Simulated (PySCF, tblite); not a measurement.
# C2H14Ge2N2Si: geometry, infrared bands and NMR shifts, part 2 of 2

tblite 0.8.0 and PySCF 2.14.0. Atoms count from 0. Earlier steps stand in the parts before.

## 3. Harmonic vibrations with GFN2-xTB

The job: settings as JSON, then the geometry in Å.

```
{"job": {"kind": "ir", "xc": "GFN2-xTB", "basis": "xTB"}, "charge": 0, "multiplicity": 1}
C     -3.242267    -1.135652     0.035746
Ge    -1.288186    -1.308780     0.098691
N     -0.476966     0.248998     0.646288
Si    -1.034543     1.811938     0.174063
C      0.922835     0.115402     0.978799
Ge     2.203572    -0.137591    -0.523694
N      3.839159     0.333602     0.127079
H     -3.551065    -0.486415    -0.778745
H     -3.693851    -2.112214    -0.118717
H     -3.622273    -0.725668     0.967581
H     -0.818150    -2.334190     1.108298
H     -0.718618    -1.727231    -1.243603
H     -0.605839     2.219834    -1.174390
H     -0.474841     2.745458     1.156789
H     -2.492403     1.756727     0.235862
H      1.053739    -0.745472     1.646390
H      1.245509     0.998703     1.539919
H      1.811385     0.624134    -1.786214
H      2.389631    -1.570821    -0.957941
H      4.628054     0.178729    -0.484384
H      3.916199     1.267451     0.506414
```

What it wrote:

```text
mode    cm-1     km/mol
  1      19.5      1.23
  2      35.8      0.04
  3      46.3      0.60
  4      68.7      0.71
  5      97.3      0.25
  6     128.1      0.04
  7     140.3      0.36
  8     161.1      0.84
  9     186.5      1.42
 10     202.3     30.53
 11     275.6      1.77
 12     318.8      0.78
 13     403.2     66.70
 14     412.0     33.07
 15     463.2     10.78
 16     518.1    186.98
 17     563.1     23.37
 18     569.5     75.66
 19     589.9      5.43
 20     592.9    135.59
 21     611.2     39.31
 22     618.9     56.11
 23     658.9    195.64
 24     669.4     44.45
 25     673.9    339.51
 26     751.1    142.50
 27     778.3    202.00
 28     791.9    195.60
 29     798.6    109.32
 30     801.0    368.40
 31     805.6    168.25
 32     820.9    144.63
 33     837.6    274.56
 34     850.7    199.48
 35     906.2     76.66
 36    1126.1    118.39
 37    1225.6     75.98
 38    1255.9     11.20
 39    1319.8      9.50
 40    1452.2      1.05
 41    1454.5      0.92
 42    1461.1      0.32
 43    1499.1     28.83
 44    1797.6    329.15
 45    1859.5    240.18
 46    1916.5    530.92
 47    1938.3    513.81
 48    2160.3    375.19
 49    2220.5    279.69
 50    2272.5    310.27
 51    2870.1     57.69
 52    2900.8     62.12
 53    3017.4     22.82
 54    3017.9     15.70
 55    3020.3     22.90
 56    3417.4      1.77
 57    3446.1      3.20
```

Which atoms move in the most intense modes:

| cm⁻¹ | km/mol | atoms |
| --- | --- | --- |
| 674 | 339.5 | H10 45 %, H11 13 % |
| 801 | 368.4 | H12 13 %, H8 13 %, H7 12 %, H13 11 % |
| 1798 | 329.1 | H17 94 % |
| 1916 | 530.9 | H10 78 %, H11 20 % |
| 1938 | 513.8 | H18 94 % |
| 2160 | 375.2 | H12 95 % |
| 2220 | 279.7 | H13 95 % |
| 2272 | 310.3 | H14 96 % |

## 4. Nuclear shieldings: PBE0/pcSseg-1

Same as in step 3 but for these lines:

```diff
@@ -1,2 +1,2 @@
-{"job": {"kind": "ir", "xc": "GFN2-xTB", "basis": "xTB"}, "charge": 0, "multiplicity": 1}
+{"job": {"kind": "nmr", "xc": "PBE0", "basis": "pcSseg-1"}, "charge": 0, "multiplicity": 1}
 C     -3.242267    -1.135652     0.035746
```

Level: GIAO PBE0/pcSseg-1 NMR shielding, non-relativistic, gas phase.

What it wrote:

```text
coarse grid: 76456 points
cycle   1  E = -4636.1483108829  dE = -9.524e-01  |g| = 1.316e+00  |ddm| = 4.225e+00
cycle   2  E = -4636.0162948271  dE =  1.320e-01  |g| = 1.480e+00  |ddm| = 1.553e+00
cycle   3  E = -4636.2895952697  dE = -2.733e-01  |g| = 2.277e-01  |ddm| = 1.127e+00
cycle   4  E = -4636.2995100035  dE = -9.915e-03  |g| = 8.990e-02  |ddm| = 2.600e-01
cycle   5  E = -4636.3009260130  dE = -1.416e-03  |g| = 1.760e-02  |ddm| = 8.767e-02
cycle   6  E = -4636.3009933716  dE = -6.736e-05  |g| = 5.153e-03  |ddm| = 1.818e-02
cycle   7  E = -4636.3009980605  dE = -4.689e-06  |g| = 1.164e-03  |ddm| = 4.743e-03
final grid: 157616 points
cycle   8  E = -4636.3009551254  dE =  7.288e-08  |g| = 1.508e-03  |ddm| = 3.432e-03
cycle   9  E = -4636.3009545787  dE =  5.467e-07  |g| = 2.231e-03  |ddm| = 3.400e-03
cycle  10  E = -4636.3009556316  dE = -1.053e-06  |g| = 2.431e-04  |ddm| = 2.019e-03
cycle  11  E = -4636.3009556455  dE = -1.388e-08  |g| = 4.872e-05  |ddm| = 2.645e-04
cycle  12  E = -4636.3009556459  dE = -4.120e-10  |g| = 4.996e-06  |ddm| = 4.081e-05
converged SCF energy = -4636.3009556459

GIAO shielding tensors (ppm)
atom      isotropic    diamagn.    paramagn.     s11        s22        s33       span
  0 C      189.814     251.270     -61.456    181.240    191.735    196.465     15.225
  1 Ge    1377.991    2758.779   -1380.788   1246.209   1337.312   1550.451    304.243
  2 N      259.753     333.117     -73.364    234.320    254.693    290.247     55.927
  3 Si     400.856     882.864    -482.007    344.360    375.703    482.507    138.147
  4 C      142.849     246.068    -103.219    108.874    128.350    191.324     82.450
  5 Ge    1432.029    2758.039   -1326.010   1331.842   1414.324   1549.920    218.079
  6 N      273.152     315.628     -42.476    231.326    265.719    322.411     91.085
  7 H       30.951      31.061      -0.110     25.637     28.960     38.255     12.618
  8 H       31.432      27.833       3.599     25.987     27.718     40.590     14.603
  9 H       31.113      30.068       1.046     26.044     28.646     38.650     12.606
 10 H       27.129      31.090      -3.960     20.486     23.095     37.807     17.322
 11 H       26.854      31.688      -4.834     19.233     24.055     37.275     18.042
 12 H       26.819      31.471      -4.652     22.809     25.083     32.566      9.757
 13 H       27.126      31.314      -4.188     24.001     24.633     32.745      8.744
 14 H       27.198      32.315      -5.117     21.979     27.530     32.085     10.106
 15 H       28.090      31.292      -3.202     22.398     28.699     33.173     10.775
 16 H       28.577      32.230      -3.653     22.527     29.321     33.883     11.356
 17 H       26.390      31.179      -4.789     19.282     23.113     36.774     17.493
 18 H       27.000      30.647      -3.647     19.648     23.893     37.459     17.810
 19 H       32.175      28.548       3.627     22.947     27.396     46.182     23.235
 20 H       32.407      31.185       1.222     23.350     29.546     44.325     20.975
```

It took 2.3 min on 1 thread of Arm Neoverse N1, shared host; peak memory 1.1 GiB.

The references, computed at this level on geometries of the same kind, shield at (ppm): ¹H TMS 31.72, ¹³C TMS 186.9, ²⁹Si TMS 349.2, ¹⁵N NH3 267.7, ⁷³Ge GeMe4 1331. Their shielding less the atom's gives the shift. The references are single molecules in the gas phase, so shifts against H2O, NH3, PH3, H3PO4 or CFCl3 are not on the usual liquid scales and can be off by tens of ppm. Atoms listed in one row are averaged.

| atoms | environment | σ (ppm) | δ (ppm) |
| --- | --- | --- | --- |
| C4 | sp3 CH2 bonded to Ge and N | 142.8 | 44.1 |
| C0 | methyl carbon bonded to Ge | 189.8 | -2.9 |
| H17, H18 | hydrogen on a germanium bonded to C, N | 26.69 | 5.02 |
| H10, H11 | hydrogen on a germanium bonded to C, N | 26.99 | 4.73 |
| H12, H13, H14 | hydrogen on a silicon bonded to N | 27.05 | 4.67 |
| H15, H16 | hydrogen on an sp3 CH2 bonded to Ge and N | 28.33 | 3.38 |
| H7, H8, H9 | hydrogen on a methyl carbon bonded to Ge | 31.17 | 0.55 |
| H19, H20 | hydrogen on a nitrogen bonded to Ge | 32.29 | -0.57 |
| Ge1 | germanium bonded to C, N, 2 H | 1378 | -47 |
| Ge5 | germanium bonded to C, N, 2 H | 1432 | -101 |
| N2 | nitrogen bonded to C, Ge, Si | 259.8 | 8.0 |
| N6 | nitrogen bonded to Ge, 2 H | 273.2 | -5.4 |
| Si3 | silicon bonded to N, 3 H | 400.9 | -51.7 |

The run also stored atomic charges by several schemes (e):

| atoms | Mulliken | IAO | Hirshfeld | ESP fit |
| --- | --- | --- | --- | --- |
| C0 | -0.55 | -0.68 | -0.20 | -0.69 |
| Ge1 | 0.59 | 0.75 | 0.38 | 0.68 |
| N2 | -0.97 | -0.73 | -0.27 | -0.45 |
| Si3 | 0.63 | 0.73 | 0.33 | 0.46 |
| C4 | -0.22 | -0.38 | -0.10 | -0.45 |
| Ge5 | 0.53 | 0.73 | 0.36 | 0.73 |
| N6 | -0.67 | -0.81 | -0.33 | -1.03 |

Mayer bond orders: C0–Ge1 1.03, Ge1–N2 0.78, N2–Si3 0.96, N2–C4 0.91, C4–Ge5 0.94, Ge5–N6 0.94.

Orbitals, density, ELF and potential are computed afterwards from the orbital file.

Frontier orbitals at PBE0/pcSseg-1, with the share of their density that lies nearest to each atom:

| orbital | energy (eV) | lies on |
| --- | --- | --- |
| HOMO | -6.31 | N2 50 %; C4 9 %; Ge5 8 % |
| LUMO | 0.36 | N2 10 %; H12, H13, H14 about 9 % each; Si3 9 % |

ELF in a plane through or near 7 of the atoms.

Values, 10 rows by 14 columns:
```
0.00 0.00 0.00 0.00 0.00 0.00 0.00 0.00 0.00 0.00 0.00 0.00 0.00 0.00
0.00 0.00 0.00 0.00 0.00 0.00 0.04 0.12 0.00 0.00 0.00 0.00 0.00 0.00
0.00 0.00 0.00 0.00 0.00 0.01 0.63 0.90 0.34 0.96 0.24 0.00 0.00 0.00
0.00 0.00 0.00 0.01 0.00 0.00 0.17 0.32 0.24 1.00 0.34 0.00 0.00 0.00
0.00 0.00 0.21 0.88 0.12 0.21 0.10 0.86 0.27 0.02 0.12 0.05 0.00 0.00
0.00 0.00 0.82 0.42 0.52 0.32 0.51 0.63 0.14 0.78 0.37 0.24 0.02 0.00
0.00 0.00 0.75 0.33 0.25 0.48 0.11 0.22 0.55 0.37 0.90 0.99 0.04 0.00
0.00 0.00 0.00 0.00 0.73 1.00 0.04 0.08 0.20 0.04 0.13 0.49 0.00 0.00
0.00 0.00 0.00 0.00 0.01 0.03 0.00 0.00 0.00 0.00 0.00 0.00 0.00 0.00
0.00 0.00 0.00 0.00 0.00 0.00 0.00 0.00 0.00 0.00 0.00 0.00 0.00 0.00
```
The map spans 14.4 Å across and 11.0 Å up, centred on the molecule. Atoms in the plane (x, y in Å): C0 (3.4, -0.6), Ge1 (1.5, -1.1), Si3 (0.7, 2.0), N6 (-3.8, -0.3), H8 (4.0, -1.5), H14 (2.1, 2.2), H19 (-4.6, -0.7).

log10 of the density (e/Å³) in the same plane.

Ten even steps from ' ' (-4.0) to '@' (2.1):
```
                                                        
                        ........                        
                      ..::::::::::......                
                    ..::--====------::::..              
                    ::--==++++++======--::..            
                  ..::--==++****++**++==--..            
        ....::::..::::--==++##@@******==--::..          
      ..::--==----------==++**##++++++==----::..        
      ::==++++++========++++****++==========--::..      
    ..--==++****++++++++++******++++++++**++==--::      
    ..--++**####**####**++++************##**++--::      
    ..==++********####**++==++**@@%%****##**++==::      
    ..--==++++++++****++====++**%%##++++**##++==::      
      ..::----====++++++----==++++++====++++==--..      
          ..::--========------======----------::..      
            ..::--------::::::------::::......          
              ....::::........::::....                  
                                                        
                                                        
                                                        
```
The map spans 14.4 Å across and 11.0 Å up, centred on the molecule. Atoms in the plane (x, y in Å): C0 (3.4, -0.6), Ge1 (1.5, -1.1), Si3 (0.7, 2.0), N6 (-3.8, -0.3), H8 (4.0, -1.5), H14 (2.1, 2.2), H19 (-4.6, -0.7).

On the surface of density 0.002 e/bohr³ the electrostatic potential runs from -1.37 V near N6 to 1.30 V near H20.

## 5. Summary of results

What follows sums up all 2 parts.

| quantity | value |
| --- | --- |
| strongest single infrared mode (GFN2-xTB) | 1916 cm⁻¹, 531 km/mol |
| zero-point energy (GFN2-xTB) | 91.2 kcal/mol |
| ¹³C shifts against TMS (PBE0/pcSseg-1) | 44.1, -2.9 ppm |
| ¹H shifts against TMS (PBE0/pcSseg-1, means over atoms taken as alike) | 5.02, 4.73, 4.67, 3.38, 0.55, -0.57 ppm |
| ⁷³Ge shifts against GeMe4 (PBE0/pcSseg-1) | -47, -101 ppm |
| ¹⁵N shifts against NH3 (PBE0/pcSseg-1) | 8.0, -5.4 ppm |
| ²⁹Si shifts against TMS (PBE0/pcSseg-1) | -51.7 ppm |
| surface potential, least and greatest | -1.37 V and 1.30 V |

The optimisation took 294 steps and gained 1.029 eV; among the close pairs (by a distance rule), N2–Si3 changed most, from 1.800 to 1.725 Å. All 57 modes are real, so the xTB geometry is a minimum. The strongest single mode, at 1916 cm⁻¹, moves mainly H10. Unscaled tight-binding wavenumbers are off by several per cent, some by more. Its intensities can rank the bands wrongly. At PBE0/pcSseg-1: The largest span, 304 ppm, is at Ge1, where the paramagnetic term is -1381 ppm. Spin-orbit coupling is left out, which matters for shieldings and couplings at and beside the heavy atoms.
